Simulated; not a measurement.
# C2H2ClFOSi: an energy map over bond length O1–C2 and dihedral H7–O1–C2–Si4

How does the energy of C2H2ClFOSi, SMILES OC1=C[Si]1(F)Cl change over two coordinates at once? A grid of runs gives the map.

Program: an electronic-structure code. Level of theory: RKS r2SCAN-D4/def2-SVP. These are calculated values, not measurements.

## Step 1: Starting geometry

SMILES `OC1=C[Si]1(F)Cl`, 8 atoms, charge 0, spin multiplicity 1.

Atoms are counted from 1 here; the program's logs count them from 0.

Bond lengths: O1–C2 1.338 Å, O1–H7 0.977 Å, C2–C3 1.378 Å, C2–Si4 1.806 Å, C3–Si4 1.789 Å, C3–H8 1.101 Å, Si4–F5 1.634 Å, Si4–Cl6 2.065 Å. Angles: C2–O1–H7 108.3°, O1–C2–C3 132.4°, O1–C2–Si4 160.8°, C3–C2–Si4 66.8°, C2–C3–Si4 68.1°, C2–C3–H8 135.1°, Si4–C3–H8 156.8°, C2–Si4–C3 45.1°, C2–Si4–F5 123.6°, C2–Si4–Cl6 125.3°, C3–Si4–F5 124.1°, C3–Si4–Cl6 125.8°, F5–Si4–Cl6 103.9°.

Coordinates:

```xyz
8
C2H2ClFOSi
O     1.1775   -1.6782    0.1833
C     0.3476   -0.6412    0.0222
C    -1.0069   -0.5641   -0.2185
Si   -0.2561    1.0561   -0.1079
F     0.0300    2.0217   -1.3944
Cl   -0.4581    2.3755    1.4681
H     2.0763   -1.3302    0.3407
H    -1.8182   -1.2969   -0.3492
```

This geometry comes from a loose relaxation at PBE in a small basis, which is not shown.

## Step 2: Relaxing the molecule

input.yaml reads:

```yaml
crystal:
  periodic: [false, false, false]
  atoms:
    - { symbol: O, position_ang: [1.177509, -1.678176, 0.183259] }
    - { symbol: C, position_ang: [0.347591, -0.641205, 0.02223] }
    - { symbol: C, position_ang: [-1.006916, -0.564104, -0.218499] }
    - { symbol: Si, position_ang: [-0.256112, 1.056148, -0.107929] }
    - { symbol: F, position_ang: [0.030035, 2.021734, -1.394387] }
    - { symbol: Cl, position_ang: [-0.45809, 2.37546, 1.468077] }
    - { symbol: H, position_ang: [2.076298, -1.330171, 0.340727] }
    - { symbol: H, position_ang: [-1.818215, -1.296886, -0.349178] }
basis:
  gaussian: { orbitals: def2-SVP }
hamiltonian:
  xc: r2scan
  dispersion: d4
output:
  forces: true
relax:
  f_tol: 0.003
  max_steps: 120
```

Started as:

```bash
$ dft run input.yaml --threads 1 --pin off --max-ram 2560MiB --backend cpu --events-out ev --progress --plain --runs-dir out
```

Standard output (excerpt; [...] marks lines left out):

```text
Warning: RAYON_NUM_THREADS=1 ignored (pool sized by the plan → 1); use --threads N
[...]
Functional definition: r2SCAN
[...]
1114 factors; their error is unknown
[...]
mean field -27255.34372908 eV, -1001.6154077082 hartree, gradient 6.3e-5 eV, S^2 0.000000; 0 other end points of the search recorded, 0 dependent functions left out
[...]
reference -27255.34373711 eV, -1001.6154080033 hartree; 31, 31 occupied and 71, 71 virtual orbitals, 1114 factors
relax step   1: F+E_penalty+E_count = -27255.39494382 eV  Δ(F+E_penalty+E_count) = +0.000e0 eV  max|allowed force component| = 4.146e-1 eV/Å  Δτ_max = 0.0000 Å  (30 SCF iters, accepted)
[...]
relax step   5: F+E_penalty+E_count = -27255.40954773 eV  Δ(F+E_penalty+E_count) = -4.019e-5 eV  max|allowed force component| = 6.013e-3 eV/Å  Δτ_max = 0.0025 Å  (25 SCF iters, accepted)
[...]
relax step   6: F+E_penalty+E_count = -27255.40955130 eV  Δ(F+E_penalty+E_count) = -3.577e-6 eV  max|allowed force component| = 1.282e-3 eV/Å  Δτ_max = 0.0009 Å  (22 SCF iters, accepted)
1114 factors; their error is unknown
[...]
mean field -27255.35820091 eV, -1001.6159395383 hartree, gradient 7.1e-5 eV, S^2 0.000000; 1 other end points of the search recorded, 0 dependent functions left out
[...]
reference -27255.35820893 eV, -1001.6159398329 hartree; 31, 31 occupied and 71, 71 virtual orbitals, 1114 factors
Total energy: -27255.40955932 eV, -1001.6178269249 hartree
Atom 0 at     1.168101    -1.668034     0.182810 Å, force    -0.000094    -0.000427     0.000165 eV/Å
Atom 1 at     0.346186    -0.631778     0.021153 Å, force     0.000858     0.000107    -0.000222 eV/Å
Atom 2 at    -1.000640    -0.557408    -0.218266 Å, force    -0.000545     0.000194    -0.000188 eV/Å
Atom 3 at    -0.256357     1.051087    -0.110182 Å, force     0.000028    -0.000060     0.001282 eV/Å
Atom 4 at     0.026650     2.014127    -1.380207 Å, force     0.000035     0.000406    -0.001027 eV/Å
Atom 5 at    -0.456612     2.365736     1.455549 Å, force    -0.000044    -0.000339    -0.000084 eV/Å
Atom 6 at     2.063382    -1.335219     0.338257 Å, force    -0.000340     0.000239     0.000000 eV/Å
Atom 7 at    -1.798609    -1.295713    -0.344813 Å, force     0.000103    -0.000119     0.000074 eV/Å
Dipole moment:     0.292118    -0.269223     0.087224 e Å
```

Run time: 50 s. Hardware: 1 thread of Arm Neoverse V1, shared host; peak memory 0.19 GiB.

Step by step:

| step | energy from step 1 (eV) | largest force component (eV/Å) |
| --- | --- | --- |
| 1 | 0.0000 | 0.4146 |
| 2 | -0.0117 | 0.2270 |
| 3 | -0.0145 | 0.0374 |
| 4 | -0.0146 | 0.0151 |
| 5 | -0.0146 | 0.0060 |
| 6 | -0.0146 | 0.0013 |

Bond lengths before and after, largest changes first:

| bond | before (Å) | after (Å) | change (Å) |
| --- | --- | --- | --- |
| Si4–F5 | 1.634 | 1.619 | -0.015 |
| C2–Si4 | 1.806 | 1.792 | -0.014 |
| C3–Si4 | 1.789 | 1.776 | -0.014 |
| Si4–Cl6 | 2.065 | 2.054 | -0.011 |
| O1–H7 | 0.977 | 0.968 | -0.009 |
| C2–C3 | 1.378 | 1.370 | -0.008 |
| C3–H8 | 1.101 | 1.094 | -0.007 |
| O1–C2 | 1.338 | 1.332 | -0.005 |

## Step 3: Setting up the map

First coordinate, bond length O1–C2: 9 values from 1.119 to 1.732 Å. Second coordinate, dihedral H7–O1–C2–Si4: 10 values from −180 to 144 °, periodic.

Nothing else is relaxed (all other coordinates rigid). Energies count from the relaxed molecule at the same level. Points are written as (first, second).

Of the runs on the grid, 3 are shown in the steps below; the others differ only in the two coordinates.

## Step 4: Point (1.656 Å, 0°)

input.yaml reads:

```yaml
crystal:
  periodic: [false, false, false]
  atoms:
    - { symbol: O, position_ang: [1.168101, -1.668034, 0.18281] }
    - { symbol: C, position_ang: [0.146629, -0.38018, -0.018096] }
    - { symbol: C, position_ang: [-1.200261, -0.305804, -0.257156] }
    - { symbol: Si, position_ang: [-0.455878, 1.302683, -0.149636] }
    - { symbol: F, position_ang: [-0.173184, 2.265429, -1.419953] }
    - { symbol: Cl, position_ang: [-0.655638, 2.617686, 1.41586] }
    - { symbol: H, position_ang: [2.063382, -1.335219, 0.338257] }
    - { symbol: H, position_ang: [-1.998298, -1.044102, -0.383317] }
basis:
  gaussian: { orbitals: def2-SVP }
hamiltonian:
  xc: r2scan
  dispersion: d4
output:
  forces: true
```

Started as:

```bash
$ dft run input.yaml --threads 1 --pin off --max-ram 2560MiB --backend cpu --events-out ev --progress --plain --runs-dir out
```

Standard output (excerpt; [...] marks lines left out):

```text
Warning: RAYON_NUM_THREADS=1 ignored (pool sized by the plan → 1); use --threads N
[...]
Functional definition: r2SCAN
[...]
1114 factors; their error is unknown
[...]
mean field -27254.11748830 eV, -1001.5703441906 hartree, gradient 1.2e-5 eV, S^2 0.000000; 0 other end points of the search recorded, 0 dependent functions left out
[...]
reference -27254.11749643 eV, -1001.5703444894 hartree; 31, 31 occupied and 71, 71 virtual orbitals, 1114 factors
Total energy: -27254.16777888 eV, -1001.5721923354 hartree
Atom 0 at     1.168101    -1.668034     0.182810 Å, force    -3.688464     3.097088    -0.700064 eV/Å
Atom 1 at     0.146629    -0.380180    -0.018096 Å, force     2.709209    -3.040934     0.519920 eV/Å
Atom 2 at    -1.200261    -0.305804    -0.257156 Å, force     0.780626    -1.017187     0.149340 eV/Å
Atom 3 at    -0.455878     1.302683    -0.149636 Å, force     0.531061     0.522843     0.124293 eV/Å
Atom 4 at    -0.173184     2.265429    -1.419953 Å, force    -0.081183    -0.161150     0.093455 eV/Å
Atom 5 at    -0.655638     2.617686     1.415860 Å, force    -0.028751    -0.159753    -0.132891 eV/Å
Atom 6 at     2.063382    -1.335219     0.338257 Å, force    -0.135772     0.693833    -0.035250 eV/Å
Atom 7 at    -1.998298    -1.044102    -0.383317 Å, force    -0.086725     0.065260    -0.018804 eV/Å
Dipole moment:     0.017925    -0.013565     0.051874 e Å
```

It took 6.8 s on 1 thread of Arm Neoverse V1, shared host; peak memory 0.15 GiB.

Energy on the map's scale: 1.24 eV.

## Step 5: Grid point (1.349 Å, 0°)

input.yaml reads:

```yaml
crystal:
  periodic: [false, false, false]
  atoms:
    - { symbol: O, position_ang: [1.168101, -1.668034, 0.18281] }
    - { symbol: C, position_ang: [0.335996, -0.618931, 0.019149] }
    - { symbol: C, position_ang: [-1.010893, -0.544555, -0.219911] }
    - { symbol: Si, position_ang: [-0.266511, 1.063932, -0.112391] }
    - { symbol: F, position_ang: [0.016184, 2.026678, -1.382708] }
    - { symbol: Cl, position_ang: [-0.466271, 2.378936, 1.453105] }
    - { symbol: H, position_ang: [2.063382, -1.335219, 0.338257] }
    - { symbol: H, position_ang: [-1.80893, -1.282853, -0.346072] }
basis:
  gaussian: { orbitals: def2-SVP }
hamiltonian:
  xc: r2scan
  dispersion: d4
output:
  forces: true
```

Started as:

```bash
$ dft run input.yaml --threads 1 --pin off --max-ram 2560MiB --backend cpu --events-out ev --progress --plain --runs-dir out
```

Standard output (excerpt; [...] marks lines left out):

```text
Warning: RAYON_NUM_THREADS=1 ignored (pool sized by the plan → 1); use --threads N
[...]
Functional definition: r2SCAN
[...]
1114 factors; their error is unknown
[...]
mean field -27255.35226175 eV, -1001.6157212779 hartree, gradient 5.7e-5 eV, S^2 0.000000; 0 other end points of the search recorded, 0 dependent functions left out
[...]
reference -27255.35226976 eV, -1001.6157215724 hartree; 31, 31 occupied and 71, 71 virtual orbitals, 1114 factors
Total energy: -27255.40356613 eV, -1001.6176066792 hartree
Atom 0 at     1.168101    -1.668034     0.182810 Å, force    -0.461636     0.470505    -0.088600 eV/Å
Atom 1 at     0.335996    -0.618931     0.019149 Å, force     0.410515    -0.464342     0.079399 eV/Å
Atom 2 at    -1.010893    -0.544555    -0.219911 Å, force     0.050223    -0.058532     0.009394 eV/Å
Atom 3 at    -0.266511     1.063932    -0.112391 Å, force     0.031174     0.023638     0.008567 eV/Å
Atom 4 at     0.016184     2.026678    -1.382708 Å, force    -0.004120    -0.010072     0.005062 eV/Å
Atom 5 at    -0.466271     2.378936     1.453105 Å, force    -0.001139    -0.010632    -0.008193 eV/Å
Atom 6 at     2.063382    -1.335219     0.338257 Å, force    -0.022239     0.047036    -0.004929 eV/Å
Atom 7 at    -1.808930    -1.282853    -0.346072 Å, force    -0.002778     0.002399    -0.000700 eV/Å
Dipole moment:     0.276432    -0.254543     0.085305 e Å
```

Wall time 7.2 s (1 thread of Arm Neoverse V1, shared host); peak memory 0.15 GiB.

That is 0.006 eV from the zero.

## Step 6: The run at (1.196 Å, −72°)

input.yaml reads:

```yaml
crystal:
  periodic: [false, false, false]
  atoms:
    - { symbol: O, position_ang: [1.168101, -1.668034, 0.18281] }
    - { symbol: C, position_ang: [0.430371, -0.737917, 0.037711] }
    - { symbol: C, position_ang: [-0.208727, -0.236982, -1.065653] }
    - { symbol: Si, position_ang: [-0.575713, 0.701331, 0.396464] }
    - { symbol: F, position_ang: [0.029638, 2.168126, 0.716723] }
    - { symbol: Cl, position_ang: [-2.3545, 0.679959, 1.423778] }
    - { symbol: H, position_ang: [2.063382, -1.335219, 0.338257] }
    - { symbol: H, position_ang: [-0.248446, -0.518989, -2.12242] }
basis:
  gaussian: { orbitals: def2-SVP }
hamiltonian:
  xc: r2scan
  dispersion: d4
output:
  forces: true
```

Started as:

```bash
$ dft run input.yaml --threads 1 --pin off --max-ram 2560MiB --backend cpu --events-out ev --progress --plain --runs-dir out
```

Standard output (excerpt; [...] marks lines left out):

```text
Warning: RAYON_NUM_THREADS=1 ignored (pool sized by the plan → 1); use --threads N
[...]
Functional definition: r2SCAN
[...]
1114 factors; their error is unknown
[...]
mean field -27254.33625498 eV, -1001.5783837180 hartree, gradient 2.3e-5 eV, S^2 0.000000; 0 other end points of the search recorded, 0 dependent functions left out
[...]
reference -27254.33626299 eV, -1001.5783840123 hartree; 31, 31 occupied and 71, 71 virtual orbitals, 1114 factors
Total energy: -27254.38799161 eV, -1001.5802850041 hartree
Atom 0 at     1.168101    -1.668034     0.182810 Å, force     6.584342    -7.545424     1.203571 eV/Å
Atom 1 at     0.430371    -0.737917     0.037711 Å, force    -6.023250     7.524906    -1.672298 eV/Å
Atom 2 at    -0.208727    -0.236982    -1.065653 Å, force    -0.544766     0.323855    -0.253002 eV/Å
Atom 3 at    -0.575713     0.701331     0.396464 Å, force    -0.050449     0.024760     0.392459 eV/Å
Atom 4 at     0.029638     2.168126     0.716723 Å, force     0.027859     0.190842    -0.086396 eV/Å
Atom 5 at    -2.354500     0.679959     1.423778 Å, force    -0.195273     0.065048     0.027014 eV/Å
Atom 6 at     2.063382    -1.335219     0.338257 Å, force     0.227702    -0.496481     0.459050 eV/Å
Atom 7 at    -0.248446    -0.518989    -2.122420 Å, force    -0.026164    -0.087507    -0.070399 eV/Å
Dipole moment:     0.566727    -0.289409    -0.177594 e Å
```

It took 6.5 s on 1 thread of Arm Neoverse V1, shared host; peak memory 0.15 GiB.

That is 1.02 eV from the zero.

## Step 7: All points together

90 points were computed. Energies in eV, from the relaxed molecule at the same level:

| dihedral H7–O1–C2–Si4 (°) ↓, bond length O1–C2 (Å) → | 1.119 | 1.196 | 1.273 | 1.349 | 1.426 | 1.502 | 1.579 | 1.656 | 1.732 |
| --- | --- | --- | --- | --- | --- | --- | --- | --- | --- |
| 144 | 1.92 | 0.79 | 0.29 | 0.19 | 0.33 | 0.61 | 0.97 | 1.36 | 1.76 |
| 108 | 2.26 | 1.06 | 0.51 | 0.37 | 0.48 | 0.73 | 1.07 | 1.44 | 1.82 |
| 72 | 2.21 | 1.02 | 0.48 | 0.34 | 0.45 | 0.70 | 1.04 | 1.42 | 1.80 |
| 36 | 1.87 | 0.73 | 0.22 | 0.12 | 0.26 | 0.54 | 0.91 | 1.30 | 1.70 |
| 0 | 1.70 | 0.58 | 0.09 | 0.01 | 0.16 | 0.46 | 0.83 | 1.24 | 1.65 |
| −36 | 1.87 | 0.73 | 0.22 | 0.12 | 0.26 | 0.54 | 0.90 | 1.30 | 1.70 |
| −72 | 2.21 | 1.02 | 0.48 | 0.34 | 0.45 | 0.70 | 1.04 | 1.42 | 1.80 |
| −108 | 2.26 | 1.06 | 0.51 | 0.37 | 0.48 | 0.73 | 1.07 | 1.44 | 1.82 |
| −144 | 1.92 | 0.79 | 0.29 | 0.19 | 0.33 | 0.61 | 0.97 | 1.36 | 1.76 |
| −180 | 1.72 | 0.62 | 0.15 | 0.07 | 0.23 | 0.53 | 0.90 | 1.31 | 1.72 |

The largest force on an atom (eV/Å) at each point:

| dihedral H7–O1–C2–Si4 (°) ↓, bond length O1–C2 (Å) → | 1.119 | 1.196 | 1.273 | 1.349 | 1.426 | 1.502 | 1.579 | 1.656 | 1.732 |
| --- | --- | --- | --- | --- | --- | --- | --- | --- | --- |
| 144 | 19.3 | 9.5 | 3.4 | 0.9 | 2.8 | 4.0 | 4.6 | 4.7 | 4.7 |
| 108 | 20.1 | 10.1 | 3.8 | 0.6 | 2.4 | 3.7 | 4.3 | 4.5 | 4.5 |
| 72 | 20.1 | 10.1 | 3.8 | 0.6 | 2.4 | 3.7 | 4.3 | 4.5 | 4.5 |
| 36 | 19.5 | 9.6 | 3.3 | 0.6 | 2.8 | 4.0 | 4.6 | 4.8 | 4.7 |
| 0 | 19.2 | 9.3 | 3.1 | 0.7 | 2.9 | 4.1 | 4.7 | 4.9 | 4.8 |
| −36 | 19.5 | 9.6 | 3.3 | 0.6 | 2.8 | 4.0 | 4.6 | 4.8 | 4.7 |
| −72 | 20.1 | 10.1 | 3.8 | 0.6 | 2.4 | 3.7 | 4.3 | 4.5 | 4.5 |
| −108 | 20.1 | 10.1 | 3.8 | 0.6 | 2.4 | 3.7 | 4.3 | 4.5 | 4.5 |
| −144 | 19.3 | 9.5 | 3.4 | 0.9 | 2.8 | 4.0 | 4.6 | 4.7 | 4.7 |
| −180 | 18.8 | 9.1 | 3.0 | 1.1 | 3.1 | 4.2 | 4.7 | 4.9 | 4.8 |

Energy (eV) at eleven even steps along the easiest path on the interpolated surface, from its minimum near (1.349 Å, 0°): 0.00, 0.03, 0.12, 0.21, 0.33, 0.39, 0.38, 0.30, 0.21, 0.11, 0.06.

## Step 8: Results

| quantity | value |
| --- | --- |
| lowest point | (1.349 Å, 0°), 0.006 eV |
| highest computed point | (1.119 Å, −108°), 2.25 eV above the lowest |
| largest force on an atom (eV/Å) | 0.6 at (1.349 Å, 72°) to 20.1 at (1.119 Å, −108°); 0.7 at the lowest point |
| time for the whole task | 12 min on 1 thread, shared host |

The lowest computed point is at (1.349 Å, 0°), 0.006 eV from the relaxed molecule at the same level. The grid is coarse, so the true minimum lies between grid points and may sit elsewhere than the lowest one. There is a further well near (1.349 Å, −180°) (0.06 eV above the lowest at that grid point). The highest computed point, (1.119 Å, −108°), lies 2.25 eV above the lowest. On the interpolated surface the easiest way out of the lowest well to the well at (1.349 Å, −180°) passes a barrier of about 0.39 eV. Round the minimum the two coordinates are nearly uncoupled.
